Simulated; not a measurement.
# TeAs2: a trial structure relaxed

Where does TeAs2 go from the start given, random cell with space group P4_2/mmc (No. 131)?

Computed with an electronic-structure code (DFT PBE, scalar-relativistic, plane waves, PAW, unless a step's input says otherwise).

1 further run of the same task is left out (it didn't finish).

## Step 1: The structure to begin with

It takes space group P4_2/mmc (No. 131, tetragonal). Conventional cell: a = 5.236 Å, b = 5.236 Å, c = 6.362 Å, α = 90.00°, β = 90.00°, γ = 90.00°. Around Te (site symmetry mmm) lie 4 As at 2.93 Å and 2 Te at 3.18 Å. As (site symmetry m2m) is surrounded by 2 As at 2.62 Å and 2 Te at 2.93 Å.

Coordinates:

```
CELL_PARAMETERS angstrom
5.23634 0.00000 0.00000
0.00000 5.23634 0.00000
0.00000 0.00000 6.36153
ATOMIC_POSITIONS crystal
Te 0.00000 0.00000 0.00000
Te 0.00000 0.00000 0.50000
As 0.50000 0.25000 0.00000
As 0.50000 0.75000 0.00000
As 0.25000 0.50000 0.50000
As 0.75000 0.50000 0.50000
```

## Step 2: Rough relaxation on the coarse mesh

Contents of input.yaml:

```yaml
crystal:
  lattice:
    - [5.2363359315, 0.0, 0.0]
    - [0.0, 5.2363359315, 0.0]
    - [0.0, 0.0, 6.3615329304]
  atoms:
    - { symbol: Te, position: [0.0, 0.0, 0.0] }
    - { symbol: Te, position: [0.0, 0.0, 0.5] }
    - { symbol: As, position: [0.5, 0.25, 0.0] }
    - { symbol: As, position: [0.5, 0.75, 0.0] }
    - { symbol: As, position: [0.25, 0.5, 0.5] }
    - { symbol: As, position: [0.75, 0.5, 0.5] }
basis:
  ecutwfc: 420
kpoints:
  mp_grid: { grid: [4, 4, 4] }
hamiltonian:
  xc: pbe
scf:
  occupations: { method: gaussian, width: 0.1 }
  lower_state_search: "off"
output:
  forces: true
  stress: true
  eigenvalues: true
relax:
  adjacent_minimum: "off"
  f_tol: 0.04
  max_steps: 70
  cell: { stress_tol: 0.4 }
```

The run is started by

```console
> dft run input.yaml --threads 1 --pin off --max-ram 2560MiB --backend cpu --events-out ev --progress --plain --runs-dir out
```

Log:

```text
Warning: RAYON_NUM_THREADS=1 ignored (pool sized by the plan → 1); use --threads N
Engine: dft, aarch64-unknown-linux-gnu
Pseudopotentials: kind: paw
Pseudopotential: Te, paw, valence charge 16, recommended cutoff 420 eV (normal), Te.paw
Pseudopotential: As, paw, valence charge 15, recommended cutoff 420 eV (normal), As.paw
Functional definition: PBE
  parameter kappa = 0.804
  parameter beta = 0.06672455060314922
  exchange = pbe_x(kappa = kappa, mu = beta*pi^2/3)
  correlation = pbe_c(beta = beta)
Crystal: 6 atoms, lattice volume = 174.428 Å³
Basis set: ecut = 420 eV, 3429 PW (Γ), exchange–correlation on 72×72×90 points (8 copies of the dense FFT grid, shifted against one another)
Bands: 56, of which v1, the nominal top of the filled ones, is band 46 counted from 1 (45 counted from 0)
Symmetry: 16 space group operations
Space group: P42/mmc (ITA 131), of the structure as read, at distance tolerance 5.6e-5 Å
k-points: 18 of 64
Non-local potential: Te, projectors of the file, l = 0: 2, l = 1: 2, l = 2: 2, l = 3: 2
Non-local potential: As, projectors of the file, l = 0: 2, l = 1: 2, l = 2: 3, l = 3: 1
PAW form: soft (Blöchl's): semilocal exchange-correlation on the pseudo side does not see the compensation charge
PAW one-centre angular grid: Te, 590 points (default); XC on 64 Gauss nodes
PAW one-centre angular grid: As, 590 points (default); XC on 64 Gauss nodes
Initial density: superposition of atomic densities (neutral atoms: chi_scale 0, normalization atom), corrected by the library's trained network
Initial wavefunctions: pseudopotential atomic-orbital guess
Functional: x = pbe(κ = 0.804, μ = 0.2195149727645171), c = pbe(β = 0.06672455060314922)
SCF iter   1: F=—  HF=-33381.239009 eV  |F-HF|=—  |Δ(HF+E_count)|=         —  Δρ=5.52e-3  dr2=6.61e-2  ethr=1.77e-3  ⟨swp⟩=7.4  Hψ=3925  notcnv=0  defer=1
preconditioner: auto → LDOS  [insulator: Δε(μ)=0.111 eV  Ē_g=8.581 eV  σ=0.100 eV  W_gap=0.57  n_scr=40 (ndim 8)  ℏωp=15.9 eV  f_vac=0.065  D(μ)=2.76/eV (n_scr^D=14)  ε∞_Penn≈4.4  β→1.0]
SCF iter   2: F=—  HF=-33381.223254 eV  |F-HF|=—  |Δ(HF+E_count)|=   1.58e-2  Δρ=2.35e-3  dr2=1.64e-2  ethr=7.19e-5  ⟨swp⟩=2.0  Hψ=1562  notcnv=0  defer=44
SCF iter   3: F=—  HF=-33381.218558 eV  |F-HF|=—  |Δ(HF+E_count)|=   4.70e-3  Δρ=6.16e-4  dr2=1.51e-3  ethr=1.78e-5  ⟨swp⟩=2.0  Hψ=1294  notcnv=0  defer=44
SCF iter   4: F=—  HF=-33381.218311 eV  |F-HF|=—  |Δ(HF+E_count)|=   2.47e-4  Δρ=1.16e-4  dr2=2.88e-5  ethr=1.64e-6  ⟨swp⟩=2.0  Hψ=1151  notcnv=0  defer=44
SCF iter   5: F=—  HF=-33381.218313 eV  |F-HF|=—  |Δ(HF+E_count)|=   2.44e-6  Δρ=3.35e-5  dr2=3.52e-6  ethr=3.13e-8  ⟨swp⟩=2.1  Hψ=1293  notcnv=0  defer=44
SCF iter   6: F=—  HF=-33381.218315 eV  |F-HF|=—  |Δ(HF+E_count)|=   1.31e-6  Δρ=7.68e-6  dr2=8.77e-8  ethr=1.09e-10  ⟨swp⟩=9.2  Hψ=5240  notcnv=0
SCF iter   7: F=-33381.218315 eV  HF=-33381.218315 eV  |F-HF|=1.65e-8  |Δ(HF+E_count)|=   2.28e-8  Δρ=2.97e-6  dr2=1.51e-8  ethr=9.53e-11  ⟨swp⟩=4.1  Hψ=3287  notcnv=0
SCF 1 converged in 7 iterations: F = -33381.218315 eV  dr2 = 1.51e-8
relax step   1: F+E_penalty+E_count = -33381.21831484 eV  Δ(F+E_penalty+E_count) = +0.000e0 eV  max|allowed force component| = 3.315e-1 eV/Å  Δτ_max = 0.0000 Å  P = -1.766 GPa  Ω = 174.428 Å³  (7 SCF iters, dr2 threshold 1.00e-7 eV, accepted)
Crystal: 6 atoms, lattice volume = 161.071 Å³
Basis set: ecut = 420 eV, 3125 PW (Γ), exchange–correlation on 72×72×90 points (8 copies of the dense FFT grid, shifted against one another)
Initial density: handed on by an earlier stage of this run
Initial wavefunctions: those handed on with the density
iter 1 solved again at ethr=2.36e-5 eV; its pass at ethr=3.10e-3 eV (dr2=2.17e-2 eV) is discarded
SCF iter   1: F=—  HF=-33381.299207 eV  |F-HF|=—  |Δ(HF+E_count)|=         —  Δρ=2.63e-3  dr2=2.19e-2  ethr=2.36e-5  ⟨swp⟩=2.2  Hψ=5104  notcnv=0
preconditioner: auto → LDOS  [metal: Δε(μ)=0.064 eV  Ē_g=8.875 eV  σ=0.100 eV  W_gap=0.34  n_scr=40 (ndim 8)  ℏωp=16.6 eV  f_vac=0.053  D(μ)=3.54/eV (n_scr^D=18)  β→1.0]
SCF iter   2: F=—  HF=-33381.295722 eV  |F-HF|=—  |Δ(HF+E_count)|=   3.48e-3  Δρ=8.11e-4  dr2=1.27e-3  ethr=2.36e-5  ⟨swp⟩=2.0  Hψ=1222  notcnv=0
SCF iter   3: F=—  HF=-33381.295729 eV  |F-HF|=—  |Δ(HF+E_count)|=   6.68e-6  Δρ=2.29e-4  dr2=2.17e-4  ethr=1.38e-6  ⟨swp⟩=2.0  Hψ=1659  notcnv=0
SCF iter   4: F=—  HF=-33381.295663 eV  |F-HF|=—  |Δ(HF+E_count)|=   6.57e-5  Δρ=7.19e-5  dr2=1.12e-5  ethr=2.36e-7  ⟨swp⟩=2.0  Hψ=1659  notcnv=0
SCF iter   5: F=-33381.295661 eV  HF=-33381.295660 eV  |F-HF|=3.82e-8  |Δ(HF+E_count)|=   2.45e-6  Δρ=1.84e-5  dr2=5.06e-7  ethr=6.52e-10  ⟨swp⟩=5.1  Hψ=5088  notcnv=0
SCF 2 converged in 5 iterations: F = -33381.295661 eV  dr2 = 5.06e-7
relax step   2: F+E_penalty+E_count = -33381.29566053 eV  Δ(F+E_penalty+E_count) = -7.735e-2 eV  max|allowed force component| = 2.767e-1 eV/Å  Δτ_max = 0.0270 Å  P = +1.347 GPa  Ω = 161.071 Å³  energy of the carried Pulay correction = +1.781e-3 eV  (5 SCF iters, dr2 threshold 6.00e-7 eV, accepted)
Crystal: 6 atoms, lattice volume = 164.858 Å³
Basis set: ecut = 420 eV, 3237 PW (Γ), exchange–correlation on 72×72×90 points (8 copies of the dense FFT grid, shifted against one another)
iter 1 solved again at ethr=3.10e-6 eV; its pass at ethr=3.10e-3 eV (dr2=2.85e-3 eV) is discarded
SCF iter   1: F=—  HF=-33381.331385 eV  |F-HF|=—  |Δ(HF+E_count)|=         —  Δρ=1.33e-3  dr2=2.88e-3  ethr=3.10e-6  ⟨swp⟩=2.0  Hψ=4785  notcnv=0
preconditioner: auto → LDOS  [metal: Δε(μ)=0.071 eV  Ē_g=8.778 eV  σ=0.100 eV  W_gap=0.36  n_scr=40 (ndim 8)  ℏωp=16.4 eV  f_vac=0.059  D(μ)=3.74/eV (n_scr^D=26)  β→1.0]
SCF iter   2: F=—  HF=-33381.331006 eV  |F-HF|=—  |Δ(HF+E_count)|=   3.79e-4  Δρ=3.95e-4  dr2=3.16e-4  ethr=3.10e-6  ⟨swp⟩=2.0  Hψ=1286  notcnv=0
SCF iter   3: F=—  HF=-33381.331013 eV  |F-HF|=—  |Δ(HF+E_count)|=   7.09e-6  Δρ=1.08e-4  dr2=3.49e-5  ethr=3.43e-7  ⟨swp⟩=2.0  Hψ=1659  notcnv=0
SCF iter   4: F=—  HF=-33381.331007 eV  |F-HF|=—  |Δ(HF+E_count)|=   6.73e-6  Δρ=3.45e-5  dr2=2.09e-6  ethr=3.80e-8  ⟨swp⟩=2.0  Hψ=1658  notcnv=0
SCF iter   5: F=-33381.331006 eV  HF=-33381.331006 eV  |F-HF|=3.22e-8  |Δ(HF+E_count)|=   8.57e-7  Δρ=8.40e-6  dr2=1.07e-7  ethr=6.52e-10  ⟨swp⟩=6.9  Hψ=4415  notcnv=0
SCF 3 converged in 5 iterations: F = -33381.331006 eV  dr2 = 1.07e-7
relax step   3: F+E_penalty+E_count = -33381.33100579 eV  Δ(F+E_penalty+E_count) = -3.535e-2 eV  max|allowed force component| = 2.803e-1 eV/Å  Δτ_max = 0.0153 Å  P = +0.302 GPa  Ω = 164.858 Å³  energy of the carried Pulay correction = +1.262e-3 eV  (5 SCF iters, dr2 threshold 6.00e-7 eV, accepted)
[... 11 lines left out ...]
relax step   4: F+E_penalty+E_count = -33381.32770574 eV  Δ(F+E_penalty+E_count) = +3.300e-3 eV  max|allowed force component| = 7.498e-1 eV/Å  Δτ_max = 0.1005 Å  P = +0.651 GPa  Ω = 170.558 Å³  energy of the carried Pulay correction = +5.018e-4 eV  (6 SCF iters, dr2 threshold 6.00e-7 eV, rejected (line search))
[... 13 lines left out ...]
relax step   5: F+E_penalty+E_count = -33381.37206362 eV  Δ(F+E_penalty+E_count) = -4.106e-2 eV  max|allowed force component| = 3.014e-1 eV/Å  Δτ_max = 0.0306 Å  P = -0.061 GPa  Ω = 167.943 Å³  energy of the carried Pulay correction = +8.472e-4 eV  (8 SCF iters, accepted)
[... 11 lines left out ...]
relax step   6: F+E_penalty+E_count = -33381.25843789 eV  Δ(F+E_penalty+E_count) = +1.136e-1 eV  max|allowed force component| = 1.113e0 eV/Å  Δτ_max = 0.0903 Å  P = +0.837 GPa  Ω = 172.865 Å³  energy of the carried Pulay correction = +2.013e-4 eV  (6 SCF iters, dr2 threshold 6.00e-7 eV, rejected (line search))
[... 12 lines left out ...]
relax step   7: F+E_penalty+E_count = -33381.38839655 eV  Δ(F+E_penalty+E_count) = -1.633e-2 eV  max|allowed force component| = 8.472e-2 eV/Å  Δτ_max = 0.0319 Å  P = -0.150 GPa  Ω = 170.322 Å³  energy of the carried Pulay correction = +5.327e-4 eV  (7 SCF iters, accepted)
[... 9 lines left out ...]
relax step   8: F+E_penalty+E_count = -33381.38992652 eV  Δ(F+E_penalty+E_count) = -1.530e-3 eV  max|allowed force component| = 8.369e-3 eV/Å  Δτ_max = 0.0071 Å  P = -0.058 GPa  Ω = 169.503 Å³  energy of the carried Pulay correction = +6.404e-4 eV  (4 SCF iters, dr2 threshold 4.49e-7 eV, accepted)
Initial wavefunctions: pseudopotential atomic-orbital guess (no wavefunctions were taken with the density)
iter 1 solved again at ethr=9.61e-8 eV; its pass at ethr=3.10e-3 eV (dr2=8.84e-5 eV) is discarded
SCF iter   1: F=—  HF=-33381.389317 eV  |F-HF|=—  |Δ(HF+E_count)|=         —  Δρ=2.15e-5  dr2=4.65e-7  ethr=9.61e-8  ⟨swp⟩=3.8  Hψ=6274  notcnv=0
SCF iter   2: F=—  HF=-33381.389296 eV  |F-HF|=—  |Δ(HF+E_count)|=   2.10e-5  Δρ=8.29e-6  dr2=1.81e-7  ethr=5.05e-10  ⟨swp⟩=2.2  Hψ=1846  notcnv=0
SCF iter   3: F=—  HF=-33381.389296 eV  |F-HF|=—  |Δ(HF+E_count)|=   1.42e-7  Δρ=1.93e-6  dr2=8.99e-9  ethr=1.96e-10  ⟨swp⟩=2.0  Hψ=1843  notcnv=0
SCF iter   4: F=-33381.389296 eV  HF=-33381.389296 eV  |F-HF|=1.67e-10  |Δ(HF+E_count)|=   6.26e-9  Δρ=4.46e-7  dr2=3.92e-10  ethr=4.17e-12  ⟨swp⟩=7.0  Hψ=4122  notcnv=0
SCF 9 converged in 4 iterations: F = -33381.389296 eV  dr2 = 3.92e-10
relax step   9: F+E_penalty+E_count = -33381.38929585 eV  Δ(F+E_penalty+E_count) = +6.307e-4 eV  max|allowed force component| = 8.468e-3 eV/Å  Δτ_max = 0.0000 Å  P = -0.059 GPa  Ω = 169.503 Å³  stress off target by 1.03e-1 GPa  SCF on the basis re-selected at this cell (its energy is not comparable with the rows above)  (4 SCF iters)
basis re-selected at this cell: Δ(F+E_penalty+E_count) = +6.307e-4 eV, ΔP = -0.001 GPa vs the last step (what re-selecting the basis moved, of the pressure what is left beyond the Pulay correction that the steps carried, after the strain that the cell walked since its last selection, with what the two solves' SCF thresholds leave and, on support functions, any second-order correction that the steps lacked; it is no measure of the basis error at this ecutwfc). This SCF's stress stands 1.03e-1 GPa from its target on what of the cell is left free (relax.cell.stress_tol is 4.00e-1 GPa) and its largest allowed force component is 8.47e-3 eV/Å (relax.f_tol is 4.00e-2 eV/Å): within both
SCF converged after 4 iterations
Free energy (F): -33381.389296 eV
Harris-Foulkes:  -33381.389296 eV  (|F-HF|=1.67e-10)
Internal energy: -33381.374164 eV  (E = F + TS)
E sigma→0 (E₀):  -33381.381730 eV
Entropy (-TS):   -0.015132 eV (-2.522 meV/atom)
Fermi energy:    8.456818 eV
--- Per-component energies (eV) ---
  E_band       = -1602.637174
  E_kinetic    = 765.651449
  E_local      = -10209.942046  (includes V_loc(G=0)·N_el)
  E_nonlocal   = -3305.097647
  E_hartree    = 5745.873375
  E_xc         = -562.143804
  E_vxc        = -520.411474  (∫ρ·V_xc dr)
  E_paw        = -16660.898019  (= ΣΔE_a)
  E_vpaw       = 175.416239  (= ΣTr[D̂ρ^β])
  E_aug_tail   = -0.000323  (compensation charges beyond the density's cutoff)
  E_ewald      = -9154.817148
  E_smearing   = -0.015132  (= −TS)
  E_closure    = -0.000000  (closes the sum)
  Σ components = -33381.389296   (vs F -33381.389296, Δ=0.00e0)
--- Forces (eV/Å), atoms counted from 1 ---
  atom   1  Te     0.00000000     0.00000000     0.00000000
  atom   2  Te     0.00000000     0.00000000     0.00000000
  atom   3  As     0.00000000     0.00846786     0.00000000
  atom   4  As     0.00000000    -0.00846786     0.00000000
  atom   5  As     0.00846786     0.00000000     0.00000000
  atom   6  As    -0.00846786     0.00000000     0.00000000
  max |Σ_I F_I| component: 0.00e0 eV/Å
--- Stress (GPa, compression-positive) ---
       -0.102916       0.000000       0.000000
        0.000000      -0.102916       0.000000
        0.000000       0.000000       0.029789
  P = ⅓ Tr σ = -0.0587 GPa (-0.587 kbar)
--- Band table (eV; the first three rows and the last of 18) ---
  k-point 0: bands = ["-29.2748", "-29.2435", "-29.2420", "-29.2420", "-29.1900", "-29.1883", "-29.1366", "-29.1255", "-29.1255", "-29.0967", "-27.6395", "-27.6390", "-27.5772", "-27.5772", "-27.5490", "-27.5459", "-27.5202", "-27.5198", "-27.5198", "-27.5188", "-27.5188", "-27.5186", "-27.5185", "-27.5178", "-27.5153", "-27.5124", "-27.4900", "-27.4900", "-27.4596", "-27.4596", "-5.5274", "-4.2062", "-2.6270", "-1.0208", "-0.0047", "-0.0047", "2.6801", "3.3267", "3.3267", "3.8362", "3.8679", "5.4550", "7.2548", "7.2548", "7.9698", "8.1852", "8.8847", "8.8847", "9.1803", "10.3601", "10.3601", "11.3960", "12.7901", "13.2495", "14.1203", "14.1203"]
  k-point 1: bands = ["-29.2690", "-29.2469", "-29.2416", "-29.2416", "-29.1898", "-29.1886", "-29.1320", "-29.1259", "-29.1259", "-29.1037", "-27.6394", "-27.6390", "-27.5772", "-27.5772", "-27.5486", "-27.5464", "-27.5202", "-27.5202", "-27.5197", "-27.5185", "-27.5185", "-27.5184", "-27.5184", "-27.5181", "-27.5148", "-27.5128", "-27.4900", "-27.4900", "-27.4596", "-27.4596", "-5.3729", "-4.4522", "-2.4617", "-1.3768", "0.0168", "0.0168", "3.2536", "3.2576", "3.2576", "3.8172", "4.0450", "6.1240", "7.1880", "7.1880", "7.2854", "8.1128", "8.9567", "9.0092", "9.0092", "9.9131", "10.5032", "10.5032", "12.8538", "13.2980", "14.2367", "14.3632"]
  k-point 2: bands = ["-29.2567", "-29.2567", "-29.2412", "-29.2412", "-29.1892", "-29.1892", "-29.1263", "-29.1263", "-29.1191", "-29.1191", "-27.6392", "-27.6392", "-27.5772", "-27.5772", "-27.5476", "-27.5476", "-27.5205", "-27.5205", "-27.5189", "-27.5189", "-27.5185", "-27.5185", "-27.5182", "-27.5182", "-27.5138", "-27.5138", "-27.4900", "-27.4900", "-27.4595", "-27.4595", "-4.9559", "-4.9559", "-1.9982", "-1.9982", "0.0389", "0.0389", "3.1886", "3.1886", "3.6722", "3.6722", "5.4580", "5.4580", "7.1541", "7.1541", "7.7818", "7.7818", "8.4965", "8.4965", "8.9931", "8.9931", "10.8719", "10.8719", "12.7476", "12.7476", "14.2717", "14.2717"]
  k-point 17: bands = ["-29.2568", "-29.2568", "-29.2412", "-29.2412", "-29.1895", "-29.1895", "-29.1263", "-29.1263", "-29.1190", "-29.1190", "-27.6050", "-27.6050", "-27.5660", "-27.5660", "-27.5373", "-27.5373", "-27.5295", "-27.5295", "-27.5242", "-27.5242", "-27.5189", "-27.5189", "-27.5167", "-27.5167", "-27.5149", "-27.5149", "-27.5004", "-27.5004", "-27.4902", "-27.4902", "-3.3572", "-3.3572", "-3.1812", "-3.1812", "-2.4227", "-2.4227", "3.7577", "3.7577", "6.5254", "6.5254", "7.0514", "7.0514", "7.5175", "7.5175", "8.0890", "8.0890", "8.1026", "8.1026", "9.0432", "9.0432", "10.1467", "10.1467", "10.5874", "10.5874", "13.3432", "13.3432"]
--- Relaxed structure (8 steps of the walk, 6 accepted, 1 SCFs on fresh bases) ---
  F+E_penalty+E_count = -33381.38929585 eV   max|allowed force component| = 8.468e-3 eV/Å   (the final SCF, on the basis selected at the relaxed cell)
  cell:  # Å, volume = 169.5035 Å³
    - [5.196188834751918, 1.3537038247470338e-34, 0.0]
    - [1.3537038247470338e-34, 5.196188834751918, 0.0]
    - [0.0, 0.0, 6.277818389718741]
  atoms:
    - { symbol: Te, position: [-2.760714582788836e-20, 1.6564287496733213e-19, 0.0] }
    - { symbol: Te, position: [-2.760714582788928e-20, 1.6564287496733228e-19, 0.5] }
    - { symbol: As, position: [0.5, 0.26864740745903787, 0.0] }
    - { symbol: As, position: [0.5, 0.7313525925409621, 0.0] }
    - { symbol: As, position: [0.26864740745903787, 0.5, 0.5] }
    - { symbol: As, position: [0.7313525925409621, 0.5, 0.5] }
```

Wall time 1.7 min (1 thread of Arm Neoverse V1, shared host); peak memory 0.48 GiB.

Step by step:

| step | energy from step 1 (eV/cell) | largest force component (eV/Å) | pressure (GPa) | volume (Å³) |
| --- | --- | --- | --- | --- |
| 1 | 0.0000 | 0.3315 | -1.77 | 174.43 |
| 2 | -0.0773 | 0.2767 | 1.35 | 161.07 |
| 3 | -0.1127 | 0.2803 | 0.30 | 164.86 |
| 4 | -0.1094 | 0.7498 | 0.65 | 170.56 |
| 5 | -0.1537 | 0.3014 | -0.06 | 167.94 |
| 6 | -0.0401 | 1.1134 | 0.84 | 172.87 |
| 7 | -0.1701 | 0.0847 | -0.15 | 170.32 |
| 8 | -0.1716 | 0.0084 | -0.06 | 169.50 |
| 9 | -0.1710 | 0.0085 | -0.06 | 169.50 |

Step 1 is the start. Step 9 repeats the geometry before it on a plane-wave basis chosen anew for that cell, so its energy need not be comparable with the rows above. Steps 4, 6 were tried and not accepted.

|  | before | after | change |
| --- | --- | --- | --- |
| a (Å) | 5.236 | 5.196 | -0.8 % |
| b (Å) | 5.236 | 5.196 | -0.8 % |
| c (Å) | 6.362 | 6.278 | -1.3 % |
| volume (Å³/atom) | 29.07 | 28.25 | -2.8 % |
| shortest distance (Å) | 2.618 | 2.404 | -8.2 % |
| space group (0.01 Å) | P4_2/mmc | P4_2/mmc | same |

The run keeps the 16 symmetry operations of the start, so it could not have lowered the symmetry.

(Continued in part 2 of 3.)
